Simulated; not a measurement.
# C2H8N2Si: molecular dynamics, part 2 of 3

Aim: follow the molecule's vibrations and see whether its bonds hold. The start is relaxed first. Runs: 166 steps of 0.5 fs under a Nosé-Hoover thermostat, set from 200 K to 10 K by a schedule; 166 steps of 0.5 fs under a Langevin thermostat, set from 1000 K to 10 K by a schedule; 166 steps of 0.5 fs under a Nosé-Hoover thermostat at 100 K. SMILES of the start: NCN=C[SiH3].

RKS revPBE-D4/STO-3G.

### 7 Positions and forces

Positions (Å) and forces (eV/Å):

```xyz
13
time_fs=10.5 T=127 dE=0.1046
N    -1.046   -2.151    0.699   -0.100    0.197   -0.043
C    -0.136   -1.020    1.224   -0.246    0.211    0.103
N    -0.422    0.262    0.370    0.506   -0.846   -0.007
C     0.632    0.525   -0.405   -0.487    0.236   -0.380
Si    0.482    1.978   -1.595    0.017    1.379    1.385
H    -2.033   -1.834    0.991    0.036    0.222   -0.115
H    -0.916   -2.943    1.415    0.300    0.013    0.120
H     0.927   -1.367    1.147   -0.100   -0.029   -0.018
H    -0.335   -0.701    2.282   -0.042   -0.174    0.138
H     1.579   -0.075   -0.410   -0.099   -0.061    0.075
H     0.583    1.634   -2.959    0.139   -0.579   -1.149
H     1.592    2.902   -1.289   -0.278   -0.224   -0.140
H    -0.785    2.709   -1.400    0.356   -0.345    0.030
13
time_fs=21.0 T=115 dE=0.1241
N    -1.039   -2.145    0.680    0.682    0.381   -0.302
C    -0.166   -0.998    1.229    0.578   -0.518   -0.335
N    -0.413    0.260    0.380   -0.538    0.152    0.215
C     0.617    0.536   -0.409    0.040   -0.527    0.252
Si    0.488    1.975   -1.594   -0.030    0.980    1.075
H    -1.996   -1.889    1.079   -0.313   -0.349    0.273
H    -0.682   -2.935    1.321   -0.626   -0.110    0.054
H     0.893   -1.359    1.135   -0.024    0.100    0.148
H    -0.381   -0.790    2.306   -0.022    0.377    0.094
H     1.531   -0.111   -0.369    0.187    0.134   -0.218
H     0.494    1.501   -2.937   -0.046   -0.268   -0.862
H     1.662    2.845   -1.391   -0.354   -0.170   -0.120
H    -0.760    2.697   -1.267    0.467   -0.179   -0.275
13
time_fs=31.0 T=105 dE=0.1424
N    -1.026   -2.130    0.659   -0.153   -0.881    0.395
C    -0.168   -0.999    1.237    0.121    0.026    0.413
N    -0.429    0.258    0.397    0.419    0.093   -0.601
C     0.605    0.520   -0.403   -0.131    0.656   -0.110
Si    0.496    1.980   -1.591   -0.454   -0.605   -0.654
H    -1.972   -2.047    1.159   -0.307    0.684   -0.190
H    -0.706   -2.996    1.227    0.491    0.161   -0.275
H     0.903   -1.320    1.218    0.007   -0.119   -0.098
H    -0.413   -0.674    2.278   -0.132   -0.271    0.324
H     1.557   -0.065   -0.455   -0.069   -0.361    0.288
H     0.377    1.370   -2.944    0.082    0.459    0.526
H     1.681    2.823   -1.550    0.096    0.021    0.064
H    -0.704    2.738   -1.272    0.028    0.137   -0.083
13
time_fs=41.5 T=59 dE=0.2119
N    -1.019   -2.133    0.652    1.016    0.904   -0.569
C    -0.166   -1.005    1.275   -0.248   -0.351   -0.902
N    -0.431    0.263    0.391   -0.325   -0.047    0.715
C     0.598    0.531   -0.400   -0.032   -0.256    0.220
Si    0.495    1.979   -1.593   -0.177   -0.952   -1.784
H    -1.966   -1.961    1.099   -0.288   -0.646    0.345
H    -0.598   -3.023    1.076   -0.618    0.009    0.432
H     0.906   -1.333    1.262   -0.045    0.085   -0.002
H    -0.474   -0.761    2.318    0.044    0.210    0.230
H     1.477   -0.157   -0.381    0.430    0.236   -0.266
H     0.276    1.411   -2.979    0.218    0.412    1.067
H     1.708    2.752   -1.650    0.501    0.145    0.157
H    -0.597    2.869   -1.332   -0.477    0.250    0.358
13
time_fs=52.0 T=103 dE=0.1549
N    -0.993   -2.116    0.627   -0.439   -1.335    0.239
C    -0.184   -1.018    1.287    0.578    0.627   -0.377
N    -0.441    0.262    0.421    0.525   -0.124   -0.107
C     0.593    0.528   -0.385   -0.554    0.445   -0.227
Si    0.492    1.978   -1.614    0.150   -0.893   -0.228
H    -1.962   -2.086    1.086   -0.347    0.828   -0.197
H    -0.689   -2.998    1.172    0.609   -0.038   -0.271
H     0.896   -1.318    1.263   -0.099   -0.062    0.011
H    -0.460   -0.772    2.335   -0.186    0.102    0.343
H     1.558   -0.042   -0.430   -0.128   -0.306    0.293
H     0.222    1.470   -2.981    0.054    0.199    0.533
H     1.802    2.594   -1.606    0.212    0.225   -0.084
H    -0.508    2.926   -1.207   -0.375    0.331    0.070
13
time_fs=62.0 T=103 dE=0.1602
N    -0.985   -2.144    0.613    0.858    1.070   -0.276
C    -0.178   -0.994    1.285    0.287   -0.756   -0.610
N    -0.429    0.258    0.448   -0.715    0.435   -0.355
C     0.563    0.541   -0.381    0.299   -0.204    0.013
Si    0.494    1.971   -1.625    0.535    0.497    1.680
H    -1.974   -1.919    0.942   -0.279   -0.553    0.295
H    -0.652   -2.988    1.184   -0.598   -0.115    0.330
H     0.890   -1.335    1.280    0.048    0.160    0.115
H    -0.498   -0.753    2.321   -0.077   -0.030    0.430
H     1.509   -0.058   -0.325    0.126   -0.028   -0.283
H     0.145    1.537   -2.931   -0.269   -0.355   -0.904
H     1.862    2.515   -1.624   -0.360    0.009   -0.185
H    -0.449    2.974   -1.120    0.145   -0.130   -0.251
13
time_fs=72.5 T=141 dE=0.1124
N    -0.955   -2.146    0.600   -0.023   -0.194    0.085
C    -0.164   -1.003    1.283   -0.342    0.052   -0.332
N    -0.455    0.279    0.454    0.228   -0.036   -0.092
C     0.553    0.540   -0.378    0.026   -0.113   -0.078
Si    0.501    1.962   -1.614    0.241    1.474    1.028
H    -1.982   -1.917    0.832   -0.001    0.539   -0.227
H    -0.862   -2.941    1.317    0.468   -0.294    0.113
H     0.924   -1.267    1.326   -0.105   -0.152   -0.172
H    -0.518   -0.803    2.314   -0.110    0.177    0.518
H     1.474   -0.097   -0.414    0.013   -0.068    0.069
H     0.039    1.536   -2.883   -0.342   -0.529   -0.976
H     1.858    2.527   -1.802   -0.458   -0.312    0.159
H    -0.400    3.054   -1.164    0.403   -0.544   -0.094
13
time_fs=83.0 T=157 dE=0.0850
N    -0.921   -2.155    0.600   -0.068    0.412   -0.233
C    -0.178   -1.008    1.285    0.611    0.384   -0.804
N    -0.469    0.298    0.453    0.637   -0.447    0.210
C     0.551    0.528   -0.381   -0.257    0.154   -0.037
Si    0.502    1.966   -1.604   -0.326    0.131   -0.168
H    -1.915   -1.754    0.621   -0.351   -0.321   -0.032
H    -0.963   -2.885    1.380   -0.198   -0.252    0.205
H     0.907   -1.282    1.274    0.017    0.114    0.144
H    -0.488   -0.796    2.329   -0.241    0.077    0.452
H     1.430   -0.160   -0.470    0.041   -0.018    0.181
H    -0.059    1.393   -2.830    0.032    0.212    0.021
H     1.853    2.446   -1.912   -0.174   -0.086    0.166
H    -0.348    3.077   -1.136    0.277   -0.361   -0.105
```

On run 1: The set-point goes from 200 to 10 K in 83 fs, and the last tenth of the run averages 116 K. Such a rate, of order 10^15 K/s, is far beyond any furnace or quench, and the atoms lag the set-point. The conserved energy strays from its start by at most 0.11 meV/atom, 0.9 % of the mean kinetic energy, which is good for a step of 0.5 fs. No bond forms or breaks.

### 8 Run 2

166 steps of 0.5 fs under a Langevin thermostat, set from 1000 K to 10 K by a schedule, starting from the last frame of an earlier run, with new velocities.

File input.yaml:

```yaml
crystal:
  periodic: [false, false, false]
  atoms:
    - { symbol: "N", position_ang: [-0.920571, -2.154488, 0.599743] }
    - { symbol: C, position_ang: [-0.178504, -1.007581, 1.285175] }
    - { symbol: "N", position_ang: [-0.46909, 0.298132, 0.452852] }
    - { symbol: C, position_ang: [0.551148, 0.527771, -0.380769] }
    - { symbol: Si, position_ang: [0.502306, 1.965611, -1.604286] }
    - { symbol: H, position_ang: [-1.91554, -1.753729, 0.621202] }
    - { symbol: H, position_ang: [-0.963234, -2.885538, 1.379647] }
    - { symbol: H, position_ang: [0.907019, -1.281606, 1.274355] }
    - { symbol: H, position_ang: [-0.487611, -0.795687, 2.329075] }
    - { symbol: H, position_ang: [1.430325, -0.160236, -0.469564] }
    - { symbol: H, position_ang: [-0.059029, 1.392554, -2.82985] }
    - { symbol: H, position_ang: [1.853437, 2.445886, -1.911747] }
    - { symbol: H, position_ang: [-0.347746, 3.076849, -1.135777] }
basis:
  gaussian: { orbitals: STO-3G }
hamiltonian:
  xc: revpbe
  dispersion: d4
md:
  timestep: 0.5
  n_steps: 166
  ensemble: nvt_langevin
  temperature: 1000.0
  initial_velocities: maxwell_boltzmann
  seed: 115538
  friction: 0.05
  temperature_schedule:
    - { n_steps: 41, end_temperature: 1000.0 }
    - { n_steps: 125, end_temperature: 10.0 }
```

The run is started by

```sh
> dft run input.yaml --threads 1 --pin off --max-ram 2048MiB --backend cpu --events-out ev --progress --plain --runs-dir out
```

Standard output, shortened:

```text
Warning: RAYON_NUM_THREADS=1 ignored (pool sized by the plan → 1); use --threads N
[...]
Functional definition: revPBE
[...]
536 factors; integrals over basis functions are off by at most 1.6e-5 eV
[...]
mean field -12901.48569022 eV, -474.1208541745 hartree, gradient 3.1e-5 eV, S^2 0.000000; 0 other end points of the search recorded, 0 dependent functions left out
[...]
reference -12901.48572243 eV, -474.1208553583 hartree; 24, 24 occupied and 13, 13 virtual orbitals, 536 factors
[...]
md step    60: t =    30.00 fs  T =   676.8 K (target 853.5 K)  F+E_penalty+E_count = -12901.16447036 eV  E_kin = 1.137275 eV  (29 SCF iters, 3 dispersion substeps)
[...]
md step    80: t =    40.00 fs  T =   767.7 K (target 695.1 K)  F+E_penalty+E_count = -12901.48777952 eV  E_kin = 1.289955 eV  (28 SCF iters, 3 dispersion substeps)
md step    81: t =    40.50 fs  T =   709.9 K (target 687.2 K)  F+E_penalty+E_count = -12901.42175579 eV  E_kin = 1.192860 eV  (29 SCF iters, 3 dispersion substeps)
```

### 9 The output, continued: dynamics from the last frame of an earlier run

Output, continued, shortened:

```text
md step    82: t =    41.00 fs  T =   700.0 K (target 679.2 K)  F+E_penalty+E_count = -12901.34106880 eV  E_kin = 1.176233 eV  (29 SCF iters, 3 dispersion substeps)
[...]
md step   103: t =    51.50 fs  T =   609.5 K (target 512.9 K)  F+E_penalty+E_count = -12901.33435068 eV  E_kin = 1.024271 eV  (29 SCF iters, 3 dispersion substeps)
[...]
Atom 9 at     1.738322     0.314596    -0.116218 Å, force     0.107614    -0.011825     0.128316 eV/Å
Atom 10 at    -0.387434     1.477617    -2.657875 Å, force    -0.309198    -0.062584    -0.425049 eV/Å
Atom 11 at     1.813354     2.320810    -2.231995 Å, force    -0.681708    -0.034793     0.277702 eV/Å
Atom 12 at    -0.124080     3.230708    -1.085915 Å, force    -0.063718     0.270773     0.025398 eV/Å
Dipole moment:     0.047377     0.242701     0.082736 e Å
```

Run time: 6.6 min. Hardware: 1 thread of Arm Neoverse V1, shared host; peak memory 0.21 GiB.

### 10 The trajectory

One step in 7; energies are changes from step 0:

```tsv
time (fs)	T (K)	potential energy change (meV/atom)
0.0	923	0.0
3.5	614	51.0
7.0	781	52.4
10.5	775	55.1
14.0	876	62.5
17.5	760	39.6
21.0	774	44.2
24.5	726	56.1
28.0	551	102.7
31.5	646	74.5
35.0	984	65.3
38.5	834	59.5
42.0	562	79.5
45.5	628	80.7
49.0	517	86.1
52.5	639	63.4
56.0	484	64.2
59.5	537	48.5
63.0	532	56.7
66.5	495	43.2
70.0	387	49.4
73.5	378	35.2
77.0	404	23.2
80.5	182	42.2
83.0	203	31.8
```

time (fs), T (K) and a bar:
```
      0.0        923 ##############################
      3.5        614 #################
      7.0        781 ########################
     11.0        847 ###########################
     14.5        843 ###########################
     18.0        803 #########################
     21.5        769 ########################
     25.5        814 #########################
     29.0        477 ###########
     32.5        807 #########################
     36.0        906 #############################
     39.5        833 ##########################
     43.5        660 ###################
     47.0        502 ############
     50.5        561 ###############
     54.0        593 ################
     57.5        476 ###########
     61.5        472 ###########
     65.0        504 #############
     68.5        403 ########
     72.0        453 ##########
     76.0        422 #########
     79.5        221 #
     83.0        203
```

### 11 Snapshots as a file

Extended XYZ, with forces in eV/Å:

```xyz
13
time_fs=10.5 T=775 dE=0.7168
N    -0.960   -2.160    0.737    0.670   -0.046    0.197
C    -0.164   -0.931    1.334    0.059   -1.385   -2.073
N    -0.434    0.310    0.435    0.905   -1.045   -1.072
C     0.605    0.550   -0.384    0.859    0.549    1.296
Si    0.512    1.911   -1.653   -0.903    1.939    1.058
H    -1.994   -1.878    0.787   -0.153    0.402    0.127
H    -0.924   -2.857    1.579    0.022    0.406   -0.384
H     0.889   -1.358    1.439   -0.522    0.957   -0.018
H    -0.604   -0.622    2.248   -0.497    0.440    2.625
H     1.658    0.144   -0.220   -0.848   -0.497   -0.196
H     0.248    1.361   -2.874   -1.430   -1.463   -2.265
H     1.692    2.532   -2.131    1.460    0.537    0.753
H    -0.448    3.008   -1.338    0.378   -0.795   -0.049
13
time_fs=21.0 T=774 dE=0.5750
N    -0.979   -2.115    0.842   -0.386    0.294    0.590
C    -0.212   -0.919    1.452    1.196    0.216   -3.195
N    -0.359    0.227    0.378   -1.809    0.330    1.625
C     0.706    0.643   -0.253    2.167   -1.098   -1.282
Si    0.490    1.917   -1.698   -2.742   -0.349    1.515
H    -1.984   -1.661    0.883    0.607   -0.829   -0.009
H    -0.995   -2.761    1.727   -0.412    0.128   -0.501
H     0.868   -1.137    1.545    0.351   -0.561    0.438
H    -0.649   -0.621    2.390   -0.468    0.971    1.423
H     1.740    0.042   -0.243   -1.463    1.274    0.387
H     0.128    1.090   -2.805   -0.164   -0.365   -0.733
H     1.727    2.482   -1.988    1.571    1.032   -0.273
H    -0.670    2.921   -1.516    1.551   -1.043    0.016
13
time_fs=31.0 T=695 dE=0.9953
N    -0.944   -2.147    0.893   -1.520    1.687    0.926
C    -0.126   -0.860    1.450   -1.649   -0.979    1.552
N    -0.366    0.237    0.423    3.231    1.154   -0.899
C     0.807    0.693   -0.148   -1.714    0.303   -1.870
Si    0.453    1.948   -1.721    0.212   -3.601    1.296
H    -2.022   -1.763    0.886    1.971   -0.397   -0.103
H    -1.054   -2.780    1.779    0.362    0.321   -0.066
H     0.893   -1.256    1.642    0.637    0.143   -0.465
H    -0.445   -0.364    2.479   -0.065   -1.145   -1.517
H     1.885    0.210   -0.174   -1.703    0.509    0.872
H    -0.026    0.838   -2.667    0.578    1.584    0.407
H     1.668    2.636   -2.095    0.270   -0.011   -0.318
H    -0.571    2.912   -1.476   -0.609    0.432    0.184
13
time_fs=41.5 T=590 dE=1.0170
N    -0.898   -2.166    0.889    0.820    3.814   -3.352
C    -0.077   -0.914    1.422   -2.448    1.361    0.095
N    -0.248    0.332    0.412   -2.292   -2.864    0.397
C     0.807    0.844   -0.146    4.010   -0.429    1.263
Si    0.453    1.939   -1.645    1.236   -1.622   -1.881
H    -1.889   -1.788    0.608    0.961   -0.442    0.933
H    -0.998   -2.782    1.683   -0.756   -1.418    2.567
H     0.944   -1.293    1.526    1.057    0.080    0.340
H    -0.502   -0.444    2.405    0.744   -0.983   -0.903
H     1.912    0.622    0.337   -2.047    0.331   -1.673
H    -0.135    1.158   -2.815    0.341    0.550    1.342
H     1.633    2.587   -2.240   -0.134   -0.044    0.472
H    -0.438    2.860   -1.130   -1.492    1.666    0.401
13
time_fs=52.0 T=591 dE=0.8895
N    -0.859   -2.151    0.870   -0.069    1.467   -3.979
C    -0.056   -0.945    1.367    0.196    1.064   -0.407
N    -0.282    0.319    0.401    1.826    0.166   -0.784
C     0.860    0.894   -0.172   -1.048   -3.744    2.156
Si    0.482    1.923   -1.647   -0.552    2.036    1.289
H    -1.756   -1.652    0.491    0.676   -0.218   -0.364
H    -1.304   -2.516    1.696   -0.956   -1.332    3.206
H     1.010   -1.227    1.350    0.657   -0.147    0.417
H    -0.433   -0.760    2.397    0.478    0.879    0.284
H     1.954    0.570    0.061   -1.379    0.174   -0.030
H    -0.271    1.226   -2.666   -0.104   -0.118   -0.195
H     1.737    2.480   -2.122   -0.012    0.069   -0.317
H    -0.308    2.969   -0.906    0.285   -0.295   -1.277
13
time_fs=62.0 T=480 dE=0.7262
N    -0.899   -2.146    0.845    2.971    2.146   -0.923
C    -0.022   -0.918    1.407   -0.226    0.024   -3.960
N    -0.288    0.283    0.375   -0.795   -1.006    1.075
C     0.801    0.801   -0.156    0.412    0.327   -1.396
Si    0.492    1.972   -1.645    0.593    2.340    2.109
H    -1.548   -1.640    0.121   -0.059   -0.358    1.322
H    -1.429   -2.450    1.678   -1.842   -0.132    1.086
H     1.041   -1.127    1.264    0.900   -0.899    0.152
H    -0.104   -0.489    2.393   -1.124    0.021    1.705
H     1.880    0.489    0.010   -0.509   -0.070    0.375
H    -0.252    1.335   -2.649   -0.771   -0.727   -1.051
H     1.773    2.450   -2.144    0.109   -0.300   -0.193
H    -0.189    3.268   -1.220    0.341   -1.364   -0.301
13
time_fs=72.5 T=434 dE=0.4161
N    -0.846   -2.096    0.852    0.026    0.262   -0.909
C    -0.003   -0.842    1.368   -1.358   -2.539    0.185
N    -0.341    0.233    0.387    0.798    1.353   -0.622
C     0.757    0.743   -0.212   -1.556   -0.012   -0.029
Si    0.475    2.027   -1.648    0.904   -0.280    0.673
H    -1.518   -1.574    0.190    0.367    0.110   -0.755
H    -1.633   -2.322    1.540    0.282    0.169    1.377
H     1.033   -1.244    1.444    0.483    0.487   -0.215
H    -0.353   -0.592    2.378   -0.176    0.576    0.710
H     1.734    0.299    0.107    0.425    0.547   -0.498
H    -0.267    1.392   -2.697   -0.525   -0.389   -0.304
H     1.804    2.230   -2.239   -0.232    0.382    0.252
H    -0.242    3.291   -1.311    0.560   -0.667    0.134
13
time_fs=83.0 T=203 dE=0.4133
N    -0.836   -2.050    0.832    0.878   -1.434    0.652
C    -0.046   -0.901    1.385    1.148    2.308   -1.124
N    -0.332    0.234    0.395   -1.054    0.612   -0.125
C     0.698    0.701   -0.272    0.697    0.627   -0.940
Si    0.472    2.040   -1.652    1.027   -0.823    0.756
H    -1.418   -1.529    0.108   -0.632    0.107   -0.067
H    -1.454   -2.116    1.694   -1.267   -0.880   -0.522
H     1.053   -0.964    1.531    0.324   -1.026   -0.007
H    -0.499   -0.546    2.305   -0.174    0.347    1.371
H     1.738    0.315   -0.116    0.108   -0.012    0.128
H    -0.387    1.478   -2.658   -0.309   -0.063   -0.425
H     1.813    2.321   -2.232   -0.682   -0.035    0.278
H    -0.124    3.231   -1.086   -0.064    0.271    0.025
```

On run 2: The set-point goes from 1000 to 10 K in 83 fs, and the last tenth of the run averages 283 K. Such a rate, of order 10^16 K/s, is far beyond any furnace or quench, and the atoms lag the set-point. The bonds all hold.

### 12 Run 3

166 steps of 0.5 fs under a Nosé-Hoover thermostat at 100 K, starting from the last frame of an earlier run, with new velocities.

File input.yaml:

```yaml
crystal:
  periodic: [false, false, false]
  atoms:
    - { symbol: "N", position_ang: [-0.835829, -2.050384, 0.832185] }
    - { symbol: C, position_ang: [-0.046005, -0.9015, 1.384524] }
    - { symbol: "N", position_ang: [-0.332312, 0.233831, 0.395012] }
    - { symbol: C, position_ang: [0.698089, 0.700461, -0.272126] }
    - { symbol: Si, position_ang: [0.472376, 2.040171, -1.651937] }
    - { symbol: H, position_ang: [-1.417811, -1.529438, 0.108459] }
    - { symbol: H, position_ang: [-1.454388, -2.116203, 1.693927] }
    - { symbol: H, position_ang: [1.053166, -0.964121, 1.530962] }
    - { symbol: H, position_ang: [-0.499202, -0.546325, 2.304755] }
    - { symbol: H, position_ang: [1.738322, 0.314596, -0.116218] }
    - { symbol: H, position_ang: [-0.387434, 1.477617, -2.657875] }
    - { symbol: H, position_ang: [1.813354, 2.32081, -2.231995] }
    - { symbol: H, position_ang: [-0.12408, 3.230708, -1.085915] }
basis:
  gaussian: { orbitals: STO-3G }
hamiltonian:
  xc: revpbe
  dispersion: d4
md:
  timestep: 0.5
  n_steps: 166
  ensemble: nvt_nose_hoover
  temperature: 100.0
  initial_velocities: maxwell_boltzmann
  seed: 151993
  nose_hoover: { tau: 20.0, chain_length: 1 }
```

The run is started by

```sh
> dft run input.yaml --threads 1 --pin off --max-ram 2048MiB --backend cpu --events-out ev --progress --plain --runs-dir out
```

Standard output, shortened:

```text
Warning: RAYON_NUM_THREADS=1 ignored (pool sized by the plan → 1); use --threads N
[...]
Functional definition: revPBE
[...]
538 factors; integrals over basis functions are off by at most 1.2e-5 eV
[...]
mean field -12901.06764930 eV, -474.1054914540 hartree, gradient 2.6e-5 eV, S^2 0.000000; 0 other end points of the search recorded, 0 dependent functions left out
[...]
reference -12901.06768066 eV, -474.1054926066 hartree; 24, 24 occupied and 13, 13 virtual orbitals, 538 factors
[...]
md step    60: t =    30.00 fs  T =   108.0 K  F+E_penalty+E_count = -12902.25223461 eV  E_kin = 0.153574 eV  conserved = -12901.73132897 eV  (27 SCF iters, 3 dispersion substeps)
[...]
md step    80: t =    40.00 fs  T =    63.1 K  F+E_penalty+E_count = -12902.27080011 eV  E_kin = 0.089692 eV  conserved = -12901.73141576 eV  (21 SCF iters, 3 dispersion substeps)
md step    81: t =    40.50 fs  T =    65.6 K  F+E_penalty+E_count = -12902.27779004 eV  E_kin = 0.093342 eV  conserved = -12901.73141758 eV  (22 SCF iters, 3 dispersion substeps)
```

### 13 The output, continued: dynamics from the last frame of an earlier run

The log, continued, shortened:

```text
md step    82: t =    41.00 fs  T =    66.9 K  F+E_penalty+E_count = -12902.28299678 eV  E_kin = 0.095176 eV  conserved = -12901.73139344 eV  (21 SCF iters, 3 dispersion substeps)
[...]
md step   103: t =    51.50 fs  T =    53.3 K  F+E_penalty+E_count = -12902.31224271 eV  E_kin = 0.075797 eV  conserved = -12901.73140904 eV  (21 SCF iters, 3 dispersion substeps)
[...]
Atom 9 at     1.697726     0.310717    -0.141605 Å, force    -0.059504    -0.033595     0.084274 eV/Å
Atom 10 at    -0.549115     1.720923    -2.604724 Å, force     0.148559    -0.047957     0.106131 eV/Å
Atom 11 at     1.756558     2.225128    -2.319393 Å, force     0.296197    -0.048285    -0.124403 eV/Å
Atom 12 at     0.130737     3.327466    -1.019432 Å, force     0.040811    -0.041050     0.052393 eV/Å
Dipole moment:     0.152683     0.177295    -0.170720 e Å
```

Run time: 6.4 min. Hardware: 1 thread of Arm Neoverse V1, shared host; peak memory 0.21 GiB.

(Continued in part 3 of 3.)
